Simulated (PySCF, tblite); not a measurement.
**C₇H₇FGe: geometry, infrared bands and NMR shifts**

Wanted: the infrared bands and NMR shifts of C₇H₇FGe (`CC#C[C]1=C(F)C=[CH][GeH2]1`), by calculation.

Programs: tblite 0.8.0 and PySCF 2.14.0, with density-fitted response routines of our own. Each step states its level of theory. These are calculated values for one molecule in the gas phase, unless marked as measured. Atoms are numbered from 0 throughout.

## 1. The molecule as given

16 atoms, charge 0, multiplicity 1; geometry from: force field or distance geometry start.

Bonds of the start (Å): C0–C1 1.45, C1–C2 1.23, C2–C3 1.42, C3–C4 1.35, C4–F5 1.36, C4–C6 1.47, C6–C7 1.33, C7–Ge8 1.91, Ge8–C3 1.90, C0–H9 1.12, C0–H10 1.11, C0–H11 1.11, C6–H12 1.10, C7–H13 1.08, Ge8–H14 1.54, Ge8–H15 1.55.

## 2. Optimising the geometry with GFN2-xTB

The job: settings as JSON, then the geometry in Å.

```
{"job": {"kind": "relax", "xc": "GFN2-xTB", "basis": "xTB"}, "charge": 0, "multiplicity": 1}
C     -2.772600     0.741900    -2.331700
C     -1.712400     0.440300    -1.396500
C     -0.813400     0.177500    -0.605400
C      0.232300    -0.114500     0.309400
C      0.046200    -0.710500     1.503300
F     -1.181900    -1.085000     1.941400
C      1.270800    -0.921000     2.281000
C      2.398900    -0.497500     1.715600
Ge     2.070000     0.267800     0.002000
H     -3.742300     0.330200    -1.946600
H     -2.551400     0.290600    -3.318500
H     -2.875400     1.841900    -2.439300
H      1.254700    -1.390000     3.270700
H      3.372500    -0.593100     2.167000
H      2.654300    -0.565900    -1.152700
H      2.342200     1.796200    -0.011200
```

Command:

```bash
> OMP_NUM_THREADS=1 python probes_run.py task.json out
```

The driver reads the jobs from task.json and runs them one after another.

The log of the run:

```text
step      E/eV     max force
  0    -682.45205    2.289
  1    -682.51539    4.338
  2    -682.58478    2.325
  3    -682.63096    0.685
  4    -682.65380    0.361
  5    -682.68681    0.902
  6    -682.70512    0.598
  7    -682.71928    0.355
  8    -682.72645    0.243
  9    -682.73137    0.232
 10    -682.73508    0.134
 11    -682.73798    0.106
 12    -682.73951    0.099
 13    -682.74020    0.070
 14    -682.74065    0.046
 15    -682.74103    0.043
 16    -682.74135    0.054
 17    -682.74158    0.040
 18    -682.74172    0.032
 19    -682.74183    0.026
 20    -682.74193    0.025
 21    -682.74204    0.027
 22    -682.74214    0.028
 23    -682.74223    0.025
 24    -682.74231    0.029
 25    -682.74242    0.031
 26    -682.74254    0.034
 27    -682.74264    0.023
 28    -682.74269    0.022
 29    -682.74273    0.022
 30    -682.74278    0.027
 31    -682.74286    0.038
 32    -682.74297    0.036
 33    -682.74307    0.020
 34    -682.74312    0.018
 35    -682.74317    0.021
 36    -682.74326    0.030
 37    -682.74341    0.039
 38    -682.74359    0.040
 39    -682.74376    0.036
 40    -682.74389    0.033
 41    -682.74400    0.025
 42    -682.74409    0.025
 43    -682.74416    0.019
 44    -682.74421    0.020
 45    -682.74426    0.020
 46    -682.74432    0.020
 47    -682.74437    0.013
 48    -682.74439    0.008
```

Relaxation path: (not every step is listed)

```csv
step,energy from step 0 (eV),largest force (eV/Å)
0,0.0000,2.2892
1,-0.0633,4.3382
2,-0.1327,2.3248
3,-0.1789,0.6846
4,-0.2018,0.3614
5,-0.2348,0.9024
6,-0.2531,0.5976
7,-0.2672,0.3552
8,-0.2744,0.2431
11,-0.2859,0.1062
14,-0.2886,0.0460
17,-0.2895,0.0404
20,-0.2899,0.0250
23,-0.2902,0.0255
26,-0.2905,0.0338
29,-0.2907,0.0218
32,-0.2909,0.0364
35,-0.2911,0.0207
38,-0.2915,0.0398
41,-0.2920,0.0249
43,-0.2921,0.0191
44,-0.2922,0.0195
45,-0.2922,0.0205
46,-0.2923,0.0198
47,-0.2923,0.0130
48,-0.2923,0.0075
```

Distances of close pairs at the start and the end, largest changes first:

```csv
bond,before (Å),after (Å),change (Å)
C3–Ge8,1.902,1.969,+0.067
Ge8–H15,1.553,1.501,-0.052
C7–Ge8,1.905,1.952,+0.046
Ge8–H14,1.539,1.501,-0.038
C0–H9,1.122,1.090,-0.032
C2–C3,1.420,1.396,-0.024
C1–C2,1.226,1.206,-0.020
C0–H11,1.110,1.090,-0.020
```

The final coordinates are the input of the step that follows.

## 3. Vibrational analysis with GFN2-xTB

The job: settings as JSON, then the geometry in Å.

```
{"job": {"kind": "ir", "xc": "GFN2-xTB", "basis": "xTB"}, "charge": 0, "multiplicity": 1}
C     -2.823600     0.728158    -2.310384
C     -1.744774     0.436370    -1.397005
C     -0.844520     0.191849    -0.632731
C      0.208855    -0.085539     0.239751
C      0.082355    -0.680004     1.444972
F     -1.104873    -1.079018     1.947559
C      1.252860    -0.915826     2.265251
C      2.433434    -0.521125     1.771569
Ge     2.131074     0.277476     0.016685
H     -3.759877     0.320360    -1.929422
H     -2.614758     0.287897    -3.285844
H     -2.928691     1.807075    -2.428901
H      1.113502    -1.395371     3.223575
H      3.356618    -0.654853     2.308037
H      2.762163    -0.442453    -1.139388
H      2.472634     1.733949    -0.105134
```

The log of the run:

```text
mode    cm-1     km/mol
  1      16.3      0.05
  2      65.4      1.26
  3      81.3      1.70
  4     144.5      0.18
  5     240.7      3.27
  6     249.9      3.75
  7     276.3      0.38
  8     278.7      0.57
  9     328.6     22.18
 10     351.8      3.24
 11     362.2     10.72
 12     471.9      0.04
 13     486.8     58.19
 14     502.6     21.52
 15     541.9      3.03
 16     574.4     68.86
 17     597.5      0.04
 18     707.4     52.48
 19     750.5     51.18
 20     819.6    198.24
 21     888.9      4.02
 22     902.2      5.10
 23     937.6     41.64
 24    1015.3     12.37
 25    1027.2      8.19
 26    1092.2      3.95
 27    1169.8     75.21
 28    1279.9     59.53
 29    1297.5     34.67
 30    1388.0      2.64
 31    1450.3      5.90
 32    1451.1      6.32
 33    1536.7     40.97
 34    1605.5     47.26
 35    1964.2    229.75
 36    2023.1    466.85
 37    2341.5    123.17
 38    2992.9     21.38
 39    2997.6     25.31
 40    3005.7     34.68
 41    3072.9     23.24
 42    3099.7     29.16
```

Which atoms move in the most intense modes:

```csv
cm⁻¹,km/mol,atoms
487,58.2,"C3 24 %, H15 15 %, H14 15 %, C7 12 %"
574,68.9,"H15 36 %, H14 34 %, C7 18 %"
820,198.2,"H14 47 %, H15 47 %"
1170,75.2,"C4 46 %, H12 30 %"
1280,59.5,"C3 27 %, C1 19 %, C2 18 %, C4 15 %"
1964,229.8,"H14 50 %, H15 49 %"
2023,466.9,"H15 50 %, H14 49 %"
2342,123.2,"C1 50 %, C2 48 %"
```

## 4. Shielding tensors: PBE0/pcSseg-1

The job, as its differences from that of step 3:

```diff
@@ -1,2 +1,2 @@
-{"job": {"kind": "ir", "xc": "GFN2-xTB", "basis": "xTB"}, "charge": 0, "multiplicity": 1}
+{"job": {"kind": "nmr", "xc": "PBE0", "basis": "pcSseg-1"}, "charge": 0, "multiplicity": 1}
 C     -2.823600     0.728158    -2.310384
```

Method: GIAO PBE0/pcSseg-1 NMR shielding, non-relativistic, gas phase.

The log of the run:

```text
coarse grid: 66280 points
cycle   1  E = -2446.6440645244  dE =  8.004e-01  |g| = 1.012e+00  |ddm| = 4.421e+00
cycle   2  E = -2446.5788084396  dE =  6.526e-02  |g| = 1.133e+00  |ddm| = 1.564e+00
cycle   3  E = -2446.7464275723  dE = -1.676e-01  |g| = 1.889e-01  |ddm| = 1.003e+00
cycle   4  E = -2446.7530970553  dE = -6.669e-03  |g| = 9.463e-02  |ddm| = 2.725e-01
cycle   5  E = -2446.7551819184  dE = -2.085e-03  |g| = 2.121e-02  |ddm| = 1.047e-01
cycle   6  E = -2446.7552702013  dE = -8.828e-05  |g| = 8.412e-03  |ddm| = 2.685e-02
cycle   7  E = -2446.7552847437  dE = -1.454e-05  |g| = 3.044e-03  |ddm| = 9.155e-03
cycle   8  E = -2446.7552869478  dE = -2.204e-06  |g| = 8.557e-04  |ddm| = 4.017e-03
final grid: 140704 points
cycle   9  E = -2446.7552924508  dE =  2.832e-07  |g| = 1.510e-03  |ddm| = 3.686e-03
cycle  10  E = -2446.7552910941  dE =  1.357e-06  |g| = 2.885e-03  |ddm| = 4.104e-03
cycle  11  E = -2446.7552928797  dE = -1.786e-06  |g| = 3.418e-04  |ddm| = 2.814e-03
cycle  12  E = -2446.7552929056  dE = -2.590e-08  |g| = 3.622e-05  |ddm| = 2.952e-04
cycle  13  E = -2446.7552929059  dE = -3.174e-10  |g| = 1.299e-05  |ddm| = 5.742e-05
converged SCF energy = -2446.7552929059

GIAO shielding tensors (ppm)
atom      isotropic    diamagn.    paramagn.     s11        s22        s33       span
  0 C      180.229     254.632     -74.403    173.045    173.716    193.926     20.882
  1 C       79.495     269.175    -189.681     15.986     26.898    195.601    179.615
  2 C      106.881     240.645    -133.764     15.794     24.504    280.346    264.552
  3 C       85.329     274.532    -189.203     14.144     81.278    160.565    146.421
  4 C        6.705     247.196    -240.491    -93.098     56.240     56.973    150.071
  5 F      256.805     476.708    -219.903    115.202    270.481    384.732    269.530
  6 C       35.769     256.223    -220.454    -74.561     47.607    134.261    208.822
  7 C       52.113     263.948    -211.836    -54.552     38.261    172.629    227.182
  8 Ge    1469.108    2753.932   -1284.824   1374.585   1437.494   1595.245    220.661
  9 H       29.391      28.806       0.585     24.096     27.822     36.256     12.160
 10 H       29.413      28.898       0.515     24.292     27.829     36.117     11.824
 11 H       29.399      28.867       0.532     24.310     27.769     36.119     11.809
 12 H       24.694      29.220      -4.526     22.970     23.655     27.456      4.486
 13 H       25.464      30.030      -4.566     24.366     25.278     26.747      2.381
 14 H       27.053      28.620      -1.567     20.675     21.845     38.639     17.964
 15 H       27.051      28.614      -1.563     20.670     21.847     38.637     17.968
```

Run time: 1.8 min. Hardware: 1 thread of Arm Neoverse N1, shared host; peak memory 1 GiB.

Shifts follow as δ = σ(reference) − σ, with reference shieldings (ppm) from runs at the same level and on the same kind of geometry: ¹H TMS 31.72, ¹³C TMS 186.9, ¹⁹F CFCl3 170.9, ⁷³Ge GeMe4 1331. The references are single molecules in the gas phase, so shifts against H2O, NH3, PH3, H3PO4 or CFCl3 are not on the usual liquid scales and can be off by tens of ppm. Atoms listed in one row are averaged.

```csv
atoms,environment,σ (ppm),δ (ppm)
C4,fully substituted alkene carbon,6.7,180.2
C6,alkene CH,35.8,151.2
C7,alkene CH,52.1,134.8
C1,alkyne carbon,79.5,107.4
C3,fully substituted alkene carbon,85.3,101.6
C2,alkyne carbon,106.9,80.0
C0,propargylic methyl carbon,180.2,6.7
H12,hydrogen on an alkene CH,24.69,7.02
H13,hydrogen on an alkene CH,25.46,6.25
"H14, H15","hydrogen on a germanium bonded to 2 C, in a 5-membered ring",27.05,4.66
"H9, H10, H11",hydrogen on a propargylic methyl carbon,29.40,2.32
F5,vinylic fluorine,256.8,-85.9
Ge8,"germanium bonded to 2 C, 2 H, in a 5-membered ring",1469,-138
```

Charges from the same density, by scheme (e):

```csv
atoms,Mulliken,IAO,Hirshfeld,ESP fit
C0,-0.20,-0.43,-0.10,-0.55
C1,-0.31,-0.04,-0.04,0.24
C2,0.31,-0.07,-0.09,-0.37
C3,-0.78,-0.30,-0.11,-0.12
C4,0.36,0.29,0.09,0.36
F5,-0.27,-0.26,-0.08,-0.18
C6,-0.08,-0.16,-0.05,-0.20
C7,-0.39,-0.39,-0.13,-0.44
Ge8,0.69,0.66,0.35,0.44
```

Mayer bond orders: C0–C1 1.26, C1–C2 2.22, C2–C3 1.14, C3–C4 1.61, C4–F5 0.98, C4–C6 1.14, C6–C7 1.74, C7–Ge8 0.87, Ge8–C3 0.80.

Ring of atoms C3, C4, C6, C7, Ge8: NICS(0) -2.3, NICS(1) -2.3, NICS(1)zz 1.9 ppm (means of both faces).

The fields below are evaluated on a grid from the run's orbitals.

Frontier orbitals at PBE0/pcSseg-1, with the share of their density that lies nearest to each atom:

```csv
orbital,energy (eV),lies on
HOMO,-6.18,"C1, C3 about 20 % each; C4, C7 about 15 % each; C2 12 %"
LUMO,-1.80,"C7 22 %; C3, C4, C6 about 15 % each; C1 8 %"
```

ELF in a plane through or near 12 of the atoms.

Values, 10 rows by 14 columns:
```
0.00 0.00 0.00 0.00 0.00 0.00 0.00 0.00 0.00 0.00 0.00 0.00 0.00 0.00
0.00 0.00 0.00 0.00 0.00 0.01 0.01 0.00 0.00 0.00 0.00 0.00 0.00 0.00
0.00 0.00 0.00 0.00 0.07 0.31 0.19 0.01 0.00 0.00 0.00 0.00 0.00 0.00
0.00 0.00 0.02 0.05 0.35 0.68 0.18 0.03 0.16 0.18 0.02 0.05 0.01 0.00
0.00 0.01 0.99 0.94 0.88 0.20 0.82 0.45 0.77 0.71 0.39 0.61 0.06 0.00
0.00 0.01 0.93 0.78 0.65 0.10 0.41 0.90 0.21 0.46 0.75 0.58 0.08 0.00
0.00 0.00 0.00 0.49 0.51 0.91 0.26 0.03 0.51 0.49 0.23 1.00 0.61 0.00
0.00 0.00 0.02 0.98 0.98 0.09 0.27 0.75 0.00 0.01 0.00 0.22 0.00 0.00
0.00 0.00 0.00 0.02 0.06 0.09 0.48 0.14 0.00 0.00 0.00 0.00 0.00 0.00
0.00 0.00 0.00 0.00 0.00 0.00 0.00 0.00 0.00 0.00 0.00 0.00 0.00 0.00
```
The map spans 13.4 Å across and 10.0 Å up, centred on the molecule. Atoms in the plane (x, y in Å): C0 (3.7, 0.0), C1 (2.3, 0.0), C2 (1.1, -0.1), C3 (-0.3, -0.1), C4 (-1.1, -1.2), F5 (-0.6, -2.4), C6 (-2.5, -1.0), C7 (-3.0, 0.2), Ge8 (-1.6, 1.5), H9 (4.1, -1.0), H12 (-3.1, -2.0), H13 (-4.1, 0.4).

log10 of the density (e/Å³) in the same plane.

Ten even steps from ' ' (-4.0) to '@' (2.0):
```
                                                        
                  ........                              
              ....::::::::..                            
            ..::::--------::....                        
          ....::--==++++==--::....                      
        ....::--==++****++==--::::::::..........        
      ..::----==++**%%%%**++------------------::::..    
    ..::--====++++##@@@@**++====================::..    
    ..--++******************++++******++++****++--::..  
    ::--++**##%%##**++**##%%**##########**%%**++==::..  
    ..--==++**####**++**##%%####%%##@@####%%**++==::..  
    ..::--==++**####**####********************++==::..  
      ..::--++**####**####**==============++**++--::    
        ::--++##********##**++==----------======::..    
        ::--==++++==++**%%%%**==::::::::::::::::..      
        ..::--====--==**####++==....      ......        
          ..::::::::--==++++==::                        
                    ..::----::                          
                        ..                              
                                                        
```
The map spans 13.4 Å across and 10.0 Å up, centred on the molecule. Atoms in the plane (x, y in Å): C0 (3.7, 0.0), C1 (2.3, 0.0), C2 (1.1, -0.1), C3 (-0.3, -0.1), C4 (-1.1, -1.2), F5 (-0.6, -2.4), C6 (-2.5, -1.0), C7 (-3.0, 0.2), Ge8 (-1.6, 1.5), H9 (4.1, -1.0), H12 (-3.1, -2.0), H13 (-4.1, 0.4).

On the surface of density 0.002 e/bohr³ the electrostatic potential runs from -1.09 V near F5 to 1.15 V near Ge8.

## 5. Outcome

| quantity | value |
| --- | --- |
| strongest single infrared mode (GFN2-xTB) | 2023 cm⁻¹, 467 km/mol |
| zero-point energy (GFN2-xTB) | 66.3 kcal/mol |
| ¹³C shifts against TMS (PBE0/pcSseg-1) | 180.2, 151.2, 134.8, 107.4, 101.6, 80.0, 6.7 ppm |
| ¹H shifts against TMS (PBE0/pcSseg-1, means over atoms taken as alike) | 7.02, 6.25, 4.66, 2.32 ppm |
| ¹⁹F shifts against CFCl3 (PBE0/pcSseg-1) | -85.9 ppm |
| ⁷³Ge shifts against GeMe4 (PBE0/pcSseg-1) | -138 ppm |
| surface potential, least and greatest | -1.09 V and 1.15 V |

Over 48 steps the energy fell by 0.292 eV; of the close pairs, C3–Ge8 changed most, 1.902 to 1.969 Å. No mode is imaginary among the 42: a minimum at this level. The strongest single mode, at 2023 cm⁻¹, moves mainly H15 and H14. GFN2-xTB is a fitted tight-binding method: band positions and strengths are rough. Its intensities can rank the bands wrongly. By nearest atom (PBE0/pcSseg-1), the HOMO sits on C1, C3 about 20 % each; C4, C7 about 15 % each and the LUMO on C7 22 %; C3, C4, C6 about 15 % each. Spin-orbit coupling is left out, which matters for shieldings and couplings at and beside the heavy atoms.
